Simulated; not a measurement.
# Se: which structure wins at one pressure, part 3 of 4

Which of bcc, hcp, A7, diamond, sc has the lowest enthalpy for Se at one common pressure? The runs shown use PAW.

DFT PBE; a cell built from a prototype (bcc type), not taken from measurement. The steps go on from the part before.

## 9. Diamond relaxed under pressure, PAW

The input, input.yaml:

```yaml
crystal:
  lattice:
    - [0.0, 2.48657354, 2.48657354]
    - [2.48657354, 0.0, 2.48657354]
    - [2.48657354, 2.48657354, 0.0]
  atoms:
    - { symbol: Se, position: [-0.125, -0.125, -0.125] }
    - { symbol: Se, position: [0.125, 0.125, 0.125] }
kpoints:
  mp_grid: { grid: [13, 13, 13] }
scf:
  occupations: { method: fermi_dirac, width: 0.05 }
hamiltonian:
  xc: pbe
  pseudopotentials: { kind: paw }
output:
  forces: true
  stress: true
  eigenvalues: true
  write_density: true
  write_potential: true
  elf: true
  volumetric_format: npy
relax:
  f_tol: 0.005
  max_steps: 40
  cell: { p_target: 66.0, stress_tol: 0.033 }
```

Command:

```bash
$ dft run input.yaml --threads 1 --pin off --max-ram 3584MiB --backend cpu --events-out ev --progress --plain --runs-dir out
```

The program printed:

```text
Engine: dft
Pseudopotentials: kind: paw
Pseudopotential: Se, paw, valence charge 16, recommended cutoff 420 eV (normal)
Functional definition: PBE
  parameter kappa = 0.804
  parameter beta = 0.06672455060314922
  exchange = pbe_x(kappa = kappa, mu = beta*pi^2/3)
  correlation = pbe_c(beta = beta)
Crystal: 2 atoms, lattice volume = 30.749 Å³
Basis set: ecut = 420 eV, 609 PW (Γ), exchange–correlation on 48×48×48 points (8 copies of the dense FFT grid, shifted against one another)
Bands: 20, of which v1, the nominal top of the filled ones, is band 16 counted from 1 (15 counted from 0)
Symmetry: 48 space group operations
Space group: Fd-3m (ITA 227), of the structure as read, at distance tolerance 3.1e-5 Å
k-points: 84 of 2197
Non-local potential: Se, projectors of the file, l = 0: 2, l = 1: 2, l = 2: 3, l = 3: 1
PAW form: soft (Blöchl's): semilocal exchange-correlation on the pseudo side does not see the compensation charge
PAW one-centre angular grid: Se, 590 points (default); XC on 64 Gauss nodes
Initial density: superposition of atomic densities (neutral atoms: chi_scale 0, normalization atom), corrected by the library's trained network
Initial wavefunctions: pseudopotential atomic-orbital guess
Functional: x = pbe(κ = 0.804, μ = 0.2195149727645171), c = pbe(β = 0.06672455060314922)
SCF iter   1: F=—  HF=-10930.632046 eV  |F-HF|=—  |Δ(HF+E_count)|=         —  Δρ=6.61e-3  dr2=5.52e-3  ethr=1.77e-3  ⟨swp⟩=5.9  Hψ=8432  notcnv=0
preconditioner: auto → Kerker (q_TF=auto, 2.746 Å⁻¹)  [metal: Δε(μ)=0.050 eV  Ē_g=13.979 eV  σ=0.050 eV  W_gap=0.24  n_scr=14 (ndim 8)  ℏωp=23.2 eV  f_vac=0.009  D(μ)=0.78/eV (n_scr^D=0)]
SCF iter   2: F=—  HF=-10930.635065 eV  |F-HF|=—  |Δ(HF+E_count)|=   3.02e-3  Δρ=4.21e-3  dr2=2.43e-3  ethr=1.73e-5  ⟨swp⟩=2.5  Hψ=3832  notcnv=0  defer=2
SCF iter   3: F=—  HF=-10930.637940 eV  |F-HF|=—  |Δ(HF+E_count)|=   2.88e-3  Δρ=1.25e-3  dr2=2.84e-4  ethr=7.58e-6  ⟨swp⟩=2.3  Hψ=2734  notcnv=0  defer=2
SCF iter   4: F=—  HF=-10930.638357 eV  |F-HF|=—  |Δ(HF+E_count)|=   4.17e-4  Δρ=4.19e-4  dr2=5.28e-5  ethr=8.87e-7  ⟨swp⟩=2.0  Hψ=2955  notcnv=0  defer=2
SCF iter   5: F=—  HF=-10930.638403 eV  |F-HF|=—  |Δ(HF+E_count)|=   4.59e-5  Δρ=1.03e-4  dr2=4.52e-6  ethr=1.65e-7  ⟨swp⟩=2.4  Hψ=2998  notcnv=0  defer=2
SCF iter   6: F=—  HF=-10930.638401 eV  |F-HF|=—  |Δ(HF+E_count)|=   2.05e-6  Δρ=2.17e-5  dr2=6.53e-8  ethr=3.13e-10  ⟨swp⟩=9.0  Hψ=14800  notcnv=0
SCF iter   7: F=-10930.638401 eV  HF=-10930.638401 eV  |F-HF|=2.02e-9  |Δ(HF+E_count)|=   7.60e-8  Δρ=4.04e-6  dr2=4.96e-9  ethr=2.04e-10  ⟨swp⟩=9.2  Hψ=13520  notcnv=0
SCF 1 converged in 7 iterations: F = -10930.638401 eV  dr2 = 4.96e-9
  Residual-converged pass: ⟨swp⟩=1.0  Hψ=2017  notcnv=0  max |occ|·‖R‖ = 7.0e-9 eV (tolerance 1.0e-8 eV)  dr2=4.96e-9  dr2_onsite=7.63e-10  max |Δocc| = 4.0e-11
relax step   1: F+E_penalty+E_count = -10930.63840057 eV  Δ(F+E_penalty+E_count) = +0.000e0 eV  max|allowed force component| = 2.776e-17 eV/Å  Δτ_max = 0.0000 Å  P = +115.880 GPa  Ω = 30.749 Å³  (7 SCF iters, dr2 threshold 1.00e-7 eV, accepted)
Crystal: 2 atoms, lattice volume = 35.469 Å³
Basis set: ecut = 420 eV, 701 PW (Γ), exchange–correlation on 48×48×48 points (8 copies of the dense FFT grid, shifted against one another)
Initial density: handed on by an earlier stage of this run
Initial wavefunctions: those handed on with the density
iter 1 solved again at ethr=1.93e-5 eV; its pass at ethr=3.10e-3 eV (dr2=6.17e-3 eV) is discarded
SCF iter   1: F=—  HF=-10933.320580 eV  |F-HF|=—  |Δ(HF+E_count)|=         —  Δρ=4.27e-3  dr2=6.22e-3  ethr=1.93e-5  ⟨swp⟩=2.0  Hψ=12137  notcnv=0
preconditioner: auto → Kerker (q_TF=auto, 2.682 Å⁻¹)  [metal: Δε(μ)=0.084 eV  Ē_g=12.963 eV  σ=0.050 eV  W_gap=0.37  n_scr=14 (ndim 8)  ℏωp=21.6 eV  f_vac=0.005  D(μ)=0.86/eV (n_scr^D=8)]
SCF iter   2: F=—  HF=-10933.321129 eV  |F-HF|=—  |Δ(HF+E_count)|=   5.49e-4  Δρ=2.82e-3  dr2=2.70e-3  ethr=1.93e-5  ⟨swp⟩=2.0  Hψ=3342  notcnv=0
SCF iter   3: F=—  HF=-10933.321737 eV  |F-HF|=—  |Δ(HF+E_count)|=   6.08e-4  Δρ=1.17e-3  dr2=6.71e-4  ethr=8.43e-6  ⟨swp⟩=2.0  Hψ=2004  notcnv=0
SCF iter   4: F=—  HF=-10933.321608 eV  |F-HF|=—  |Δ(HF+E_count)|=   1.29e-4  Δρ=3.45e-4  dr2=6.39e-5  ethr=2.10e-6  ⟨swp⟩=2.0  Hψ=2179  notcnv=0
SCF iter   5: F=—  HF=-10933.321633 eV  |F-HF|=—  |Δ(HF+E_count)|=   2.53e-5  Δρ=9.34e-5  dr2=4.79e-6  ethr=2.00e-7  ⟨swp⟩=2.0  Hψ=2206  notcnv=0
SCF iter   6: F=-10933.321636 eV  HF=-10933.321636 eV  |F-HF|=2.62e-7  |Δ(HF+E_count)|=   2.85e-6  Δρ=2.49e-5  dr2=1.34e-7  ethr=6.25e-10  ⟨swp⟩=9.6  Hψ=15444  notcnv=0
SCF 2 converged in 6 iterations: F = -10933.321636 eV  dr2 = 1.34e-7
relax step   2: F+E_penalty+E_count = -10933.32163606 eV  Δ(F+E_penalty+E_count) = -2.683e0 eV  max|allowed force component| = 2.128e-16 eV/Å  Δτ_max = 0.0000 Å  P = +70.420 GPa  Ω = 35.469 Å³  energy of the carried Pulay correction = -9.209e-4 eV  (6 SCF iters, dr2 threshold 2.00e-7 eV, accepted)
Crystal: 2 atoms, lattice volume = 36.006 Å³
Basis set: ecut = 420 eV, 725 PW (Γ), exchange–correlation on 48×48×48 points (8 copies of the dense FFT grid, shifted against one another)
iter 1 solved again at ethr=1.91e-7 eV; its pass at ethr=3.10e-3 eV (dr2=6.13e-5 eV) is discarded
SCF iter   1: F=—  HF=-10933.551039 eV  |F-HF|=—  |Δ(HF+E_count)|=         —  Δρ=3.42e-4  dr2=4.70e-5  ethr=1.91e-7  ⟨swp⟩=4.2  Hψ=11790  notcnv=0
preconditioner: auto → Kerker (q_TF=auto, 2.675 Å⁻¹)  [metal: Δε(μ)=0.085 eV  Ē_g=12.887 eV  σ=0.050 eV  W_gap=0.39  n_scr=14 (ndim 8)  ℏωp=21.4 eV  f_vac=0.007  D(μ)=0.97/eV (n_scr^D=8)]
SCF iter   2: F=—  HF=-10933.551052 eV  |F-HF|=—  |Δ(HF+E_count)|=   1.28e-5  Δρ=2.25e-4  dr2=2.06e-5  ethr=1.47e-7  ⟨swp⟩=2.0  Hψ=2941  notcnv=0
SCF iter   3: F=—  HF=-10933.551056 eV  |F-HF|=—  |Δ(HF+E_count)|=   4.41e-6  Δρ=1.02e-4  dr2=5.79e-6  ethr=6.43e-8  ⟨swp⟩=1.4  Hψ=1760  notcnv=0
SCF iter   4: F=—  HF=-10933.551055 eV  |F-HF|=—  |Δ(HF+E_count)|=   1.02e-6  Δρ=3.18e-5  dr2=5.15e-7  ethr=1.81e-8  ⟨swp⟩=2.0  Hψ=2169  notcnv=0
SCF iter   5: F=-10933.551055 eV  HF=-10933.551055 eV  |F-HF|=2.12e-8  |Δ(HF+E_count)|=   1.77e-7  Δρ=8.38e-6  dr2=3.60e-8  ethr=6.25e-10  ⟨swp⟩=11.3  Hψ=13893  notcnv=0
SCF 3 converged in 5 iterations: F = -10933.551055 eV  dr2 = 3.60e-8
  Residual-converged pass: ⟨swp⟩=1.0  Hψ=2016  notcnv=0  max |occ|·‖R‖ = 7.0e-9 eV (tolerance 1.0e-8 eV)  dr2=3.60e-8  dr2_onsite=1.03e-9  max |Δocc| = 7.9e-11
relax step   3: F+E_penalty+E_count = -10933.55105545 eV  Δ(F+E_penalty+E_count) = -2.294e-1 eV  max|allowed force component| = 2.498e-16 eV/Å  Δτ_max = 0.0000 Å  P = +66.617 GPa  Ω = 36.006 Å³  energy of the carried Pulay correction = -1.017e-3 eV  (5 SCF iters, dr2 threshold 2.00e-7 eV, accepted)
Crystal: 2 atoms, lattice volume = 36.094 Å³
iter 1 solved again at ethr=5.99e-9 eV; its pass at ethr=3.10e-3 eV (dr2=1.92e-6 eV) is discarded
SCF iter   1: F=—  HF=-10933.587694 eV  |F-HF|=—  |Δ(HF+E_count)|=         —  Δρ=5.85e-5  dr2=1.57e-6  ethr=5.99e-9  ⟨swp⟩=3.1  Hψ=11040  notcnv=0
preconditioner: auto → Kerker (q_TF=auto, 2.674 Å⁻¹)  [metal: Δε(μ)=0.084 eV  Ē_g=12.873 eV  σ=0.050 eV  W_gap=0.39  n_scr=14 (ndim 8)  ℏωp=21.4 eV  f_vac=0.009  D(μ)=0.98/eV (n_scr^D=8)]
SCF iter   2: F=—  HF=-10933.587707 eV  |F-HF|=—  |Δ(HF+E_count)|=   1.25e-5  Δρ=3.96e-5  dr2=7.53e-7  ethr=4.90e-9  ⟨swp⟩=2.1  Hψ=2660  notcnv=0
SCF iter   3: F=-10933.587707 eV  HF=-10933.587707 eV  |F-HF|=4.54e-8  |Δ(HF+E_count)|=   8.36e-8  Δρ=1.64e-5  dr2=1.63e-7  ethr=6.25e-10  ⟨swp⟩=8.0  Hψ=12380  notcnv=0
SCF 4 converged in 3 iterations: F = -10933.587707 eV  dr2 = 1.63e-7
relax step   4: F+E_penalty+E_count = -10933.58770672 eV  Δ(F+E_penalty+E_count) = -3.665e-2 eV  max|allowed force component| = 2.498e-16 eV/Å  Δτ_max = 0.0000 Å  P = +66.010 GPa  Ω = 36.094 Å³  energy of the carried Pulay correction = -1.033e-3 eV  (3 SCF iters, dr2 threshold 2.00e-7 eV, accepted)
Basis set: ecut = 420 eV, 725 PW (Γ), exchange–correlation on 50×50×50 points (8 copies of the dense FFT grid, shifted against one another)
Initial wavefunctions: pseudopotential atomic-orbital guess (no wavefunctions were taken with the density)
iter 1 solved again at ethr=1.36e-7 eV; its pass at ethr=3.10e-3 eV (dr2=4.34e-5 eV) is discarded
SCF iter   1: F=—  HF=-10933.578978 eV  |F-HF|=—  |Δ(HF+E_count)|=         —  Δρ=1.90e-3  dr2=3.20e-5  ethr=1.36e-7  ⟨swp⟩=2.6  Hψ=11955  notcnv=0
preconditioner: auto → Kerker (q_TF=auto, 2.674 Å⁻¹)  [metal: Δε(μ)=0.086 eV  Ē_g=12.876 eV  σ=0.050 eV  W_gap=0.39  n_scr=14 (ndim 8)  ℏωp=21.4 eV  f_vac=0.008  D(μ)=0.99/eV (n_scr^D=8)]
SCF iter   2: F=—  HF=-10933.586191 eV  |F-HF|=—  |Δ(HF+E_count)|=   7.21e-3  Δρ=9.64e-4  dr2=7.57e-6  ethr=9.98e-8  ⟨swp⟩=2.0  Hψ=2149  notcnv=0
SCF iter   3: F=—  HF=-10933.588626 eV  |F-HF|=—  |Δ(HF+E_count)|=   2.43e-3  Δρ=7.65e-5  dr2=2.13e-7  ethr=2.37e-8  ⟨swp⟩=2.0  Hψ=2129  notcnv=0
SCF iter   4: F=—  HF=-10933.588640 eV  |F-HF|=—  |Δ(HF+E_count)|=   1.38e-5  Δρ=9.14e-6  dr2=5.05e-8  ethr=6.64e-10  ⟨swp⟩=2.0  Hψ=1895  notcnv=0
SCF iter   5: F=—  HF=-10933.588640 eV  |F-HF|=—  |Δ(HF+E_count)|=   1.36e-8  Δρ=4.29e-6  dr2=1.10e-8  ethr=1.58e-10  ⟨swp⟩=3.0  Hψ=3057  notcnv=0
SCF iter   6: F=—  HF=-10933.588640 eV  |F-HF|=—  |Δ(HF+E_count)|=   2.78e-9  Δρ=2.11e-6  dr2=2.83e-9  ethr=3.45e-11  ⟨swp⟩=2.0  Hψ=3005  notcnv=0
SCF iter   7: F=—  HF=-10933.588640 eV  |F-HF|=—  |Δ(HF+E_count)|=   1.04e-9  Δρ=2.16e-7  dr2=1.65e-11  ethr=8.84e-12  ⟨swp⟩=2.0  Hψ=2204  notcnv=0
SCF iter   8: F=-10933.588640 eV  HF=-10933.588640 eV  |F-HF|=1.82e-12  |Δ(HF+E_count)|=  1.09e-11  Δρ=2.17e-8  dr2=1.07e-13  ethr=1.00e-12  ⟨swp⟩=5.0  Hψ=6604  notcnv=0
SCF 5 converged in 8 iterations: F = -10933.588640 eV  dr2 = 1.07e-13
relax step   5: F+E_penalty+E_count = -10933.58863960 eV  Δ(F+E_penalty+E_count) = -9.329e-4 eV  max|allowed force component| = 2.683e-16 eV/Å  Δτ_max = 0.0000 Å  P = +66.007 GPa  Ω = 36.094 Å³  stress off target by 7.45e-3 GPa  SCF on the basis re-selected at this cell (its energy is not comparable with the rows above)  (8 SCF iters)
basis re-selected at this cell: Δ(F+E_penalty+E_count) = -9.329e-4 eV, ΔP = -0.003 GPa vs the last step (what re-selecting the basis moved, of the pressure what is left beyond the Pulay correction that the steps carried, after the strain that the cell walked since its last selection, with what the two solves' SCF thresholds leave and, on support functions, any second-order correction that the steps lacked; it is no measure of the basis error at this ecutwfc). The dense FFT grid was sized anew with the basis: this SCF ran on 25×25×25 points, the steps before it on 24×24×24, so part of this shift can come from that change (see relax.cell in the input reference). This SCF's stress stands 7.45e-3 GPa from its target on what of the cell is left free (relax.cell.stress_tol is 3.30e-2 GPa) and its largest allowed force component is 2.68e-16 eV/Å (relax.f_tol is 5.00e-3 eV/Å): within both
SCF converged after 8 iterations
Free energy (F): -10933.588640 eV
Harris-Foulkes:  -10933.588640 eV  (|F-HF|=1.82e-12)
Internal energy: -10933.579878 eV  (E = F + TS)
E sigma→0 (E₀):  -10933.584259 eV
Entropy (-TS):   -0.008761 eV (-4.381 meV/atom)
Fermi energy:    14.366260 eV
--- Per-component energies (eV) ---
  E_band       = -635.360201
  E_kinetic    = 251.159188
  E_local      = -4417.475170  (includes V_loc(G=0)·N_el)
  E_nonlocal   = -1187.241181
  E_hartree    = 2243.089385
  E_xc         = -214.660425
  E_vxc        = -204.545923  (∫ρ·V_xc dr)
  E_paw        = -3823.250586  (= ΣΔE_a)
  E_vpaw       = 436.565292  (= ΣTr[D̂ρ^β])
  E_aug_tail   = -0.001176  (compensation charges beyond the density's cutoff)
  E_ewald      = -3785.199915
  E_smearing   = -0.008761  (= −TS)
  E_closure    = 0.000000  (closes the sum)
  Σ components = -10933.588640   (vs F -10933.588640, Δ=0.00e0)
--- Forces (eV/Å), atoms counted from 1 ---
  atom   1  Se     0.00000000     0.00000000     0.00000000
  atom   2  Se    -0.00000000    -0.00000000    -0.00000000
  max |Σ_I F_I| component: 3.70e-17 eV/Å
--- Stress (GPa, compression-positive) ---
       66.007453      -0.000000      -0.000000
       -0.000000      66.007453      -0.000000
       -0.000000      -0.000000      66.007453
  P = ⅓ Tr σ = 66.0075 GPa (660.075 kbar)
--- Band table (eV; the first three rows and the last of 84) ---
  k-point 0: bands = ["-35.3227", "-35.3227", "-35.3227", "-35.2902", "-35.2902", "-35.1947", "-35.1947", "-35.1911", "-35.1911", "-35.1911", "-5.8073", "6.9307", "8.8243", "8.8243", "8.8243", "12.6220", "12.6220", "12.6220", "18.7860", "21.4952"]
  k-point 1: bands = ["-35.3239", "-35.3239", "-35.3220", "-35.2886", "-35.2886", "-35.1984", "-35.1984", "-35.1917", "-35.1877", "-35.1877", "-5.7317", "6.1398", "8.7097", "8.7097", "9.2970", "12.7917", "12.7917", "12.8405", "19.1252", "21.1647"]
  k-point 2: bands = ["-35.3265", "-35.3265", "-35.3201", "-35.2846", "-35.2846", "-35.2034", "-35.2034", "-35.1937", "-35.1837", "-35.1837", "-5.5080", "4.7635", "8.4348", "8.4348", "9.6713", "13.2039", "13.2039", "13.6312", "19.9536", "20.6870"]
  k-point 83: bands = ["-35.3455", "-35.3439", "-35.2738", "-35.2609", "-35.2486", "-35.2392", "-35.2370", "-35.2271", "-35.1656", "-35.1641", "-2.1209", "-1.3052", "5.2449", "5.6527", "13.6206", "14.0545", "15.5773", "16.3376", "21.0244", "22.2442"]
--- Relaxed structure (4 steps of the walk, 4 accepted, 1 SCFs on fresh bases) ---
  F+E_penalty+E_count = -10933.58863960 eV   max|allowed force component| = 2.683e-16 eV/Å   (the final SCF, on the basis selected at the relaxed cell)
  cell:  # Å, volume = 36.0945 Å³
    - [1.98719509282928e-33, 2.623032318509199, 2.623032318509199]
    - [2.623032318509199, -8.552847072295026e-50, 2.623032318509199]
    - [2.623032318509199, 2.623032318509199, 3.566760423026913e-34]
  atoms:
    - { symbol: Se, position: [-0.125, -0.125, -0.125] }
    - { symbol: Se, position: [0.125, 0.125, 0.125] }
```

Wall time 15 s (1 thread of Intel Xeon 6975P-C (Granite Rapids), shared host); peak memory 0.37 GiB.

Relaxation path:

```csv
step,energy from step 1 (eV/cell),largest force component (eV/Å),pressure (GPa),volume (Å³)
1,0.0000,0.0000,115.88,30.75
2,-2.6832,0.0000,70.42,35.47
3,-2.9127,0.0000,66.62,36.01
4,-2.9493,0.0000,66.01,36.09
5,-2.9502,0.0000,66.01,36.09
```

Step 1 is the start. Step 5 repeats the geometry before on a plane-wave basis chosen anew for that cell, so the energy can jump there without any move; the table keeps such jumps.

| input's cell | before | after | change |
| --- | --- | --- | --- |
| a (Å) | 3.517 | 3.710 | +5.5 % |
| b (Å) | 3.517 | 3.710 | +5.5 % |
| c (Å) | 3.517 | 3.710 | +5.5 % |
| volume (Å³/atom) | 15.37 | 18.05 | +17.4 % |

This run gives: pressure 66.01 GPa; no gap.

(Part 3 of 4 ends here.)
